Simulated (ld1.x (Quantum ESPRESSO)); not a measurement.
**Lithium: generating and testing an ultrasoft potential**

Do these settings give a usable potential? It is generated, then checked for transferability, scattering, ghosts and hardness.

Method: ld1.x (Quantum ESPRESSO) 7.5, LDA (PW92), scalar-relativistic.

### 1 Settings

Typed settings, in words:

```json
{
 "element": "lithium (Li, Z = 3)",
 "type": "ultrasoft",
 "frozen core": "none",
 "valence charge": "3",
 "reference configuration": "1s2 2s1 2p0",
 "partial waves": "1s (bound): rcut 0.90, rcutus 1.10 bohr; 2s (bound): rcut 0.90, rcutus 1.10 bohr; 2p (bound, empty): rcut 3.40, rcutus 4.60 bohr; 2p channel at 0.9 Ry: rcut 3.40, rcutus 4.60 bohr; 3d channel at -0.2 Ry: rcut 2.75, rcutus 3.65 bohr; 3d channel at 2 Ry: rcut 2.75, rcutus 3.65 bohr",
 "local potential": "all-electron potential smoothed inside 2.55 bohr (lloc = -1)",
 "core correction": "not asked for",
 "augmentation charge": "built from norm-conserving waves at rcut, not smoothed further"
}
```

The outer shells as boxes (Hund's rule for the drawing; the calculation is spin-unpolarised):

```
1s [↑↓]
2s [↑ ]
2p [  ][  ][  ]
```

The nodes and maxima of the atom's own shells, from an earlier all-electron run, set the scale for the radii.

All-electron outer shells of the reference configuration (LDA (PW92), scalar-relativistic, ld1.x):

```tsv
shell	level (eV)	outermost node (bohr)	outermost maximum (bohr)
1s	-51.11	–	0.36
2s	-2.87	0.84	3.12
2p	-1.13	–	3.91
```

### 2 Generation

Contents of Li.in:

```
 &input
   title='Li', zed=3., rel=1, dft='PW', iswitch=3,
   config='[He] 2s1 2p0 3d-2',
   nld=3, rlderiv=5.00, eminld=-6.0, emaxld=5.0, deld=0.02
 /
 &inputp
   pseudotype=3, tm=.true., lloc=-1, rcloc=2.55,
   nlcc=.false.,
   file_pseudopw='Li.UPF', file_wfcaegen='ae.wfc', file_wfcncgen='nc.wfc', file_beta='beta', file_chi='chi', file_wfcusgen='us.wfc'
 /
6
1S  1  0   2.00   0.00  0.90  1.10  0.0
2S  2  0   1.00   0.00  0.90  1.10  0.0
2P  2  1   0.00   0.00  3.40  4.60  0.0
2P  2  1   0.00   0.90  3.40  4.60  0.0
3D  3  2  -2.00  -0.20  2.75  3.65  0.0
3D  3  2  -2.00   2.00  2.75  3.65  0.0
 &test
   configts(1)='1s2 2s1 2p0'
 /
```

Command:

```sh
ld1.x < Li.in > Li.out
```

Output in Li.out (without the banner and most projector matrices):

```text
     Program LD1 v.7.5
     --------------------------- All-electron run ----------------------------

     Li
     scalar relativistic calculation

     atomic number is  3.00
     dft =PW   lsd =0 sic =0 latt =0  beta=0.20 tr2=1.0E-14
     Exchange-correlation= PW
                           (   1   4   0   0   0   0   0)
     mesh =1017 r(mesh) =  99.62247 a.u. xmin = -7.00 dx = 0.01250
     1 Ry =  13.60569312 eV, c = 137.03599908

     n l     nl                  e(Ry)          e(Ha)          e(eV)
     1 0     1S 1( 2.00)        -3.7567        -1.8784       -51.1131
     2 0     2S 1( 1.00)        -0.2112        -0.1056        -2.8737
     2 1     2P 1( 0.00)        -0.0828        -0.0414        -1.1264

     final scf error:  4.5E-15 reached in  14 iterations

     Etot =     -14.670761 Ry,      -7.335380 Ha,    -199.605871 eV

     Ekin =      14.478460 Ry,       7.239230 Ha,     196.989483 eV
     Encl =     -33.827576 Ry,     -16.913788 Ha,    -460.247624 eV
     Eh   =       7.982305 Ry,       3.991153 Ha,     108.604799 eV
     Exc  =      -3.303950 Ry,      -1.651975 Ha,     -44.952529 eV

     normalization and overlap integrals

     s(1S/1S) =  1.000000  <r> =   0.5887  <r2> =    0.4763  r(max) =   0.3638
     s(2S/2S) =  1.000000  <r> =   3.9332  <r2> =   18.4634  r(max) =   3.1233
     s(2P/2P) =  1.000000  <r> =   5.0143  <r2> =   31.0248  r(max) =   3.9114

     ------------------------ End of All-electron run ------------------------

     --------------------- Generating US pseudopotential ---------------------

      Generating local potential from pseudized AE potential:
      Matching radius rcloc =   2.5500

      Local pseudo, rcloc= 2.525 Estimated cut-off energy=     3.57 Ry

      Wfc   1S  rcut= 0.906  Using Troullier-Martins method
      Wfc-us  1S rcutus= 1.107  Estimated cut-off energy=    41.39 Ry

      Wfc   2S  rcut= 0.906  Using Troullier-Martins method
      Wfc-us  2S rcutus= 1.107  Estimated cut-off energy=    88.40 Ry

      Wfc   2P  rcut= 3.409  Using Troullier-Martins method
      Wfc-us  2P rcutus= 4.602  Estimated cut-off energy=     3.60 Ry

      Wfc   2P  rcut= 3.409  Using Troullier-Martins method
      Wfc-us  2P rcutus= 4.602  Estimated cut-off energy=     3.60 Ry

      Wfc   3D  rcut= 2.722  Using Troullier-Martins method
      Wfc-us  3D rcutus= 3.674  Estimated cut-off energy=     7.40 Ry

      Wfc   3D  rcut= 2.722  Using Troullier-Martins method
      Wfc-us  3D rcutus= 3.674  Estimated cut-off energy=    13.84 Ry

     ------------------- End of pseudopotential generation -------------------

     [... the all-electron block is printed once more ...]


     Computing logarithmic derivative in   4.99110

       Warning: n=1, l=0 expected 0 nodes, found 1
       Setting wfc to zero for this iteration
       (This warning will only be printed once per wavefunction)

     Computing logarithmic derivative in   4.99110
     Computing the partial wave expansion
     R is outside the sphere for l=    0 j= 0.00
     R is outside the sphere for l=    0 j= 0.00
     R is outside the sphere for l=    1 j= 0.00
     R is outside the sphere for l=    1 j= 0.00
     R is outside the sphere for l=    2 j= 0.00
     R is outside the sphere for l=    2 j= 0.00

     ---------------------- Testing the pseudopotential ----------------------

     Li
     scalar relativistic calculation

     atomic number is  3.00   valence charge is  3.00
     dft =PW   lsd =0 sic =0 latt =0  beta=0.20 tr2=1.0E-14
     mesh =1017 r(mesh) =  99.62247 xmin = -7.00 dx = 0.01250

     n l     nl             e AE (Ry)        e PS (Ry)    De AE-PS (Ry)
     1 0     1S   1( 2.00)       -3.75674       -3.85934        0.10260  !
     2 0     2S   1( 1.00)       -0.21122       -0.19335       -0.01786  !
     2 1     2P   1( 0.00)       -0.08279       -0.10307        0.02029  !

     eps = 7.1E-15  iter = 11

     Etot =     -14.670761 Ry,      -7.335380 Ha,    -199.605871 eV
     Etotps =   -14.484047 Ry,      -7.242024 Ha,    -197.065504 eV

     Ekin =       5.395502 Ry,       2.697751 Ha,      73.409538 eV
     Encl =     -14.602484 Ry,      -7.301242 Ha,    -198.676920 eV
     Ehrt =       7.559201 Ry,       3.779601 Ha,     102.848171 eV
     Ecxc =      -3.151821 Ry,      -1.575911 Ha,     -42.882710 eV
     Epseu=      -9.684445 Ry,      -4.842222 Ha,    -131.763582 eV

     ---------------------- End of pseudopotential test ----------------------
```

Wall time 3.5 s (1 thread of Intel Xeon Platinum 8559C, shared host). (Generation and the later configuration tests together.)

Partial waves on a coarse radial grid (AE all-electron, PS pseudo):

```tsv
r (bohr)	1s AE	1s PS	2p AE	2p PS
0.230	1.0744	0.5703	0.0184	0.0053
0.460	1.1408	0.8884	0.0562	0.0207
0.690	0.9387	0.8877	0.1003	0.0454
0.920	0.7025	0.7011	0.1449	0.0779
1.150	0.5010	0.5010	0.1877	0.1165
1.380	0.3475	0.3475	0.2275	0.1589
1.610	0.2369	0.2369	0.2640	0.2029
1.840	0.1597	0.1597	0.2972	0.2465
2.070	0.1069	0.1069	0.3269	0.2876
2.300	0.0712	0.0712	0.3528	0.3247
2.530	0.0471	0.0471	0.3748	0.3566
2.760	0.0311	0.0311	0.3929	0.3827
2.990	0.0205	0.0205	0.4072	0.4027
3.220	0.0135	0.0135	0.4178	0.4168
3.450	0.0088	0.0088	0.4251	0.4258
3.680	0.0058	0.0058	0.4291	0.4302
3.910	0.0038	0.0038	0.4303	0.4311
4.140	0.0024	0.0024	0.4289	0.4292
4.370	0.0016	0.0016	0.4252	0.4252
4.600	0.0010	0.0010	0.4194	0.4194
4.830	0.0007	0.0007	0.4119	0.4119
5.060	0.0004	0.0004	0.4029	0.4029
5.290	0.0003	0.0003	0.3927	0.3927
5.520	0.0002	0.0002	0.3815	0.3815
5.750	0.0001	0.0001	0.3695	0.3695
5.980	0.0001	0.0001	0.3568	0.3568
```

### 3 Testing the new file in other configurations

Contents of Li.test.in:

```
 &input
   title='Li', zed=3., rel=1, dft='PW', iswitch=2,
   config='[He] 2s1 2p0 3d-2'
 /
 &test
   file_pseudo='Li.UPF', nconf=7,
   configts(1)='1s2 2s1 2p0',
   configts(2)='1s2 2s0 2p0',
   configts(3)='1s2 2s0.5 2p0',
   configts(4)='1s2 2s0 2p1',
   configts(5)='1s1 2s1 2p0',
   configts(6)='1s2 2s1 2p0', lsdts(6)=1,
   configts(7)='1s2 2s0.5 2p0', lsdts(7)=1
 /
```

Command:

```sh
ld1.x < Li.test.in > Li.test.out
```

Li.test.out, the pseudopotential blocks, each with the warnings that came before it:

```text
     Warning: n=1, l=0 expected 0 nodes, found 1
     ---------------------- Testing the pseudopotential ----------------------

     Li
     scalar relativistic calculation

     atomic number is  3.00   valence charge is  3.00
     dft =PW   lsd =0 sic =0 latt =0  beta=0.20 tr2=1.0E-14
     mesh =1017 r(mesh) =  99.62247 xmin = -7.00 dx = 0.01250

     n l     nl             e AE (Ry)        e PS (Ry)    De AE-PS (Ry)
     1 0     1S   1( 2.00)       -3.75674       -3.85934        0.10260  !
     2 0     2S   1( 1.00)       -0.21122       -0.19335       -0.01786  !
     2 1     2P   1( 0.00)       -0.08279       -0.10307        0.02029  !

     eps = 7.2E-15  iter = 11

     Etot =     -14.670761 Ry,      -7.335380 Ha,    -199.605871 eV
     Etotps =   -14.484047 Ry,      -7.242024 Ha,    -197.065504 eV

     Ekin =       5.395502 Ry,       2.697751 Ha,      73.409538 eV
     Encl =     -14.602484 Ry,      -7.301242 Ha,    -198.676920 eV
     Ehrt =       7.559201 Ry,       3.779601 Ha,     102.848171 eV
     Ecxc =      -3.151821 Ry,      -1.575911 Ha,     -42.882710 eV
     Epseu=      -9.684445 Ry,      -4.842222 Ha,    -131.763582 eV

     ---------------------- End of pseudopotential test ----------------------

     ---------------------- Testing the pseudopotential ----------------------

     Li
     [...]
     n l     nl             e AE (Ry)        e PS (Ry)    De AE-PS (Ry)
     1 0     1S   1( 2.00)       -4.38025       -4.39908        0.01882  !
     2 0     2S   1( 0.00)       -0.47987       -0.40621       -0.07366  !
     2 1     2P   1( 0.00)       -0.33584       -0.32608       -0.00976  !

     eps = 7.9E-15  iter =  8

     Etot =     -14.285865 Ry,      -7.142933 Ha,    -194.369102 eV
     Etotps =   -14.139060 Ry,      -7.069530 Ha,    -192.371705 eV
     dEtot_ae =       0.384895 Ry
     dEtot_ps =       0.344988 Ry,   Delta E=       0.039908 Ry

     [...]
     ---------------------- End of pseudopotential test ----------------------

     ---------------------- Testing the pseudopotential ----------------------

     Li
     [...]
     n l     nl             e AE (Ry)        e PS (Ry)    De AE-PS (Ry)
     1 0     1S   1( 2.00)       -4.04200       -4.10925        0.06725  !
     2 0     2S   1( 0.50)       -0.39090       -0.35204       -0.03886  !
     2 1     2P   1( 0.00)       -0.24708       -0.25931        0.01224  !

     eps = 2.9E-15  iter = 12

     Etot =     -14.520610 Ry,      -7.260305 Ha,    -197.562960 eV
     Etotps =   -14.347829 Ry,      -7.173915 Ha,    -195.212163 eV
     dEtot_ae =       0.150151 Ry
     dEtot_ps =       0.136218 Ry,   Delta E=       0.013933 Ry

     [...]
     ---------------------- End of pseudopotential test ----------------------

     ---------------------- Testing the pseudopotential ----------------------

     Li
     [...]
     n l     nl             e AE (Ry)        e PS (Ry)    De AE-PS (Ry)
     1 0     1S   1( 2.00)       -3.86284       -3.88563        0.02279  !
     2 0     2S   1( 0.00)       -0.24563       -0.20495       -0.04068  !
     2 1     2P   1( 1.00)       -0.11624       -0.11663        0.00039

     eps = 1.2E-15  iter =  9

     Etot =     -14.541936 Ry,      -7.270968 Ha,    -197.853116 eV
     Etotps =   -14.394783 Ry,      -7.197392 Ha,    -195.851003 eV
     dEtot_ae =       0.128825 Ry
     dEtot_ps =       0.089264 Ry,   Delta E=       0.039561 Ry

     [...]
     ---------------------- End of pseudopotential test ----------------------

     BEWARE! Errors in PS-KS equations
     Warning: n=2, l=0 expected 1 nodes, found 2
     Warning: n=2, l=1 expected 0 nodes, found 1
     ---------------------- Testing the pseudopotential ----------------------

     Li
     [...]
     n l     nl             e AE (Ry)        e PS (Ry)    De AE-PS (Ry)
     1 0     1S   1( 1.00)       -6.22221       -7.13096        0.90875  !
     2 0     2S   1( 1.00)       -0.90387       -0.90387        0.00000
     2 1     2P   1( 0.00)       -0.74610       -0.96993        0.22383  !

     eps = 8.5E-15  iter = 20

     Etot =      -9.717759 Ry,      -4.858880 Ha,    -132.216848 eV
     Etotps =    -9.278264 Ry,      -4.639132 Ha,    -126.237207 eV
     dEtot_ae =       4.953002 Ry
     dEtot_ps =       5.205784 Ry,   Delta E=      -0.252782 Ry

     [...]
     ---------------------- End of pseudopotential test ----------------------

     ---------------------- Testing the pseudopotential ----------------------

     Li
     [...]
     n l     nl             e AE (Ry)        e PS (Ry)    De AE-PS (Ry)
     1 0     1S   1( 1.00)       -3.74950       -3.84920        0.09970  !
     2 0     2S   1( 1.00)       -0.23261       -0.21243       -0.02018  !
     2 1     2P   1( 0.00)       -0.09837       -0.11909        0.02072  !
     1 0     1S   2( 1.00)       -3.73404       -3.84301        0.10897  !
     2 0     2S   2( 0.00)       -0.14794       -0.13515       -0.01279  !
     2 1     2P   2( 0.00)       -0.03623       -0.04710        0.01087  !

     eps = 4.9E-15  iter = 23

     Etot =     -14.688111 Ry,      -7.344056 Ha,    -199.841933 eV
     Etotps =   -14.499456 Ry,      -7.249728 Ha,    -197.275153 eV
     dEtot_ae =      -0.017350 Ry
     dEtot_ps =      -0.015409 Ry,   Delta E=      -0.001941 Ry

     [...]
     ---------------------- End of pseudopotential test ----------------------

     ---------------------- Testing the pseudopotential ----------------------

     Li
     [...]
     n l     nl             e AE (Ry)        e PS (Ry)    De AE-PS (Ry)
     1 0     1S   1( 1.00)       -4.04182       -4.10666        0.06484  !
     2 0     2S   1( 0.50)       -0.41045       -0.36937       -0.04108  !
     2 1     2P   1( 0.00)       -0.26344       -0.27514        0.01170  !
     1 0     1S   2( 1.00)       -4.03206       -4.10269        0.07063  !
     2 0     2S   2( 0.00)       -0.34553       -0.30980       -0.03574  !
     2 1     2P   2( 0.00)       -0.20800       -0.22067        0.01267  !

     eps = 6.3E-15  iter = 23

     Etot =     -14.527409 Ry,      -7.263704 Ha,    -197.655468 eV
     Etotps =   -14.353861 Ry,      -7.176931 Ha,    -195.294230 eV
     dEtot_ae =       0.143352 Ry
     dEtot_ps =       0.130186 Ry,   Delta E=       0.013166 Ry

     [...]
     ---------------------- End of pseudopotential test ----------------------
```

1 test gave no usable energy difference (1s1 2s1 2p0).

Excitation and ionisation energies from 1s2 2s1 2p0, with the error of the potential. Spin-polarised rows fill open shells by Hund's rule and count from the unpolarised reference.

| valence configuration | charge | ΔE all-electron (eV) | error AE − PS (meV) |
| --- | --- | --- | --- |
| 1s2 2s0 2p0 | +1 | 5.237 | +543 |
| 1s2 2s0.5 2p0 | +0.5 | 2.043 | +190 |
| 1s2 2s0 2p1 | 0 | 1.753 | +538 |
| 1s2 2s1 2p0 (spin-polarised) | 0 | -0.236 | -26 |
| 1s2 2s0.5 2p0 (spin-polarised) | +0.5 | 1.950 | +179 |

### 4 Scattering by logarithmic derivatives

Taken from the files of the generation run. The phase is arctan(r·u′/u) with u = r·R, unwrapped, with energies in Ry. A pole is an energy at which the radial function vanishes at the test radius. The pseudo phase is shifted by a multiple of π to meet the all-electron one at the reference energy. Levels narrower than the energy grid can be missing from the poles. Left out: d, where the overlap operator is not positive , so their phases aren't trusted. The last column is the largest difference on the grid between −1 and +1 Ry.

| channel | radius (bohr) | reference (Ry) | poles AE | poles PS | window around the reference with phases within 0.05 rad (Ry) | largest difference near zero (rad) |
| --- | --- | --- | --- | --- | --- | --- |
| s | 4.99 | -0.21 | -0.02, 1.54, 4.04 | 0.07, 1.62, 2.14, 4.95 | not even at the reference energy | 1.339 |
| p | 4.99 | -0.08 | 0.16, 1.46, 3.62 | 0.15, 0.97, 2.35 | not even at the reference energy | 1.214 |

Phases (rad) along the scan:

```tsv
E (Ry)	s AE	s PS	p AE	p PS
-6.00	1.488	1.487	1.488	1.488
-5.48	1.484	1.483	1.484	1.484
-4.96	1.479	1.479	1.480	1.480
-4.44	1.473	1.473	1.474	1.474
-3.92	1.467	1.466	1.468	1.468
-3.40	1.458	1.458	1.460	1.460
-2.88	1.448	1.447	1.450	1.450
-2.36	1.433	1.433	1.437	1.436
-1.84	1.413	1.411	1.417	1.417
-1.32	1.377	1.375	1.386	1.385
-0.80	1.295	1.291	1.323	1.320
-0.28	0.063	0.290	1.012	0.965
0.24	-1.796	-1.692	-1.661	-1.660
0.76	-3.973	-2.634	-3.652	-2.438
1.28	-4.641	-4.564	-4.652	-7.567
1.80	-4.770	-4.962	-4.807	-7.779
2.32	-4.960	-7.895	-5.342	-7.851
2.84	-7.347	-8.032	-7.673	-7.899
3.36	-7.756	-9.646	-7.818	-7.948
3.88	-7.837	-10.841	-7.885	-8.026
4.40	-7.891	-10.944	-7.971	-8.274
4.92	-7.966	-10.993	-8.524	-10.278
```

### 5 Cutoff and ghost test in a Bessel basis

This step uses the generator's waves and projectors in a separate script. Basis: spherical Bessel functions vanishing at 20 bohr, q² up to the cutoff; potential fixed at the reference.

Even at 400 Ry an occupied level stays 548 mRy from its reference, so no cutoffs are read; the levels have long settled, so the basis size isn't the cause: the level found isn't the valence state, or the test fails for this file. The overlap operator is not positive in d (lowest eigenvalue -7.542), so the test is not defined there. The ghost test is not conclusive.

### 6 Summary of results

| quantity | value |
| --- | --- |
| cutoffs | not determined |
| bound ghosts | not determined |
| largest miss of a reference level | 1396 meV (1s) |
| largest test error (AE − PS), unpolarised tests | +543 meV, for 1s2 2s0 2p0 (1 test unsolved) |
| largest phase difference near zero energy, channels read | 1.339 rad |
| lowest eigenvalue of the overlap (Bessel basis) | -7.542 (d) |

The overlap operator is not positive definite in d, so a plane-wave run would break down once the basis is large enough. Already in the reference configuration the 1s level is off by 1396 meV. By total energies transferability is poor: the largest error is 543 meV on 5.2 eV, for 1s2 2s0 2p0. Of the tests 1 gave no usable energy difference, which is a warning in itself. Even at 400 Ry an occupied level stays 548 mRy from its reference, so no cutoffs are read; the levels have long settled, so the basis size isn't the cause: the level found isn't the valence state, or the test fails for this file. Ghosts could not be judged. Near zero energy the largest phase difference among the channels read is 1.34 rad, in the s channel. In the p channel the atom's pole at 1.46 Ry sits lower, at 0.97 Ry, in the pseudo curve. These are tests on the free atom; a crystal test is still owed.
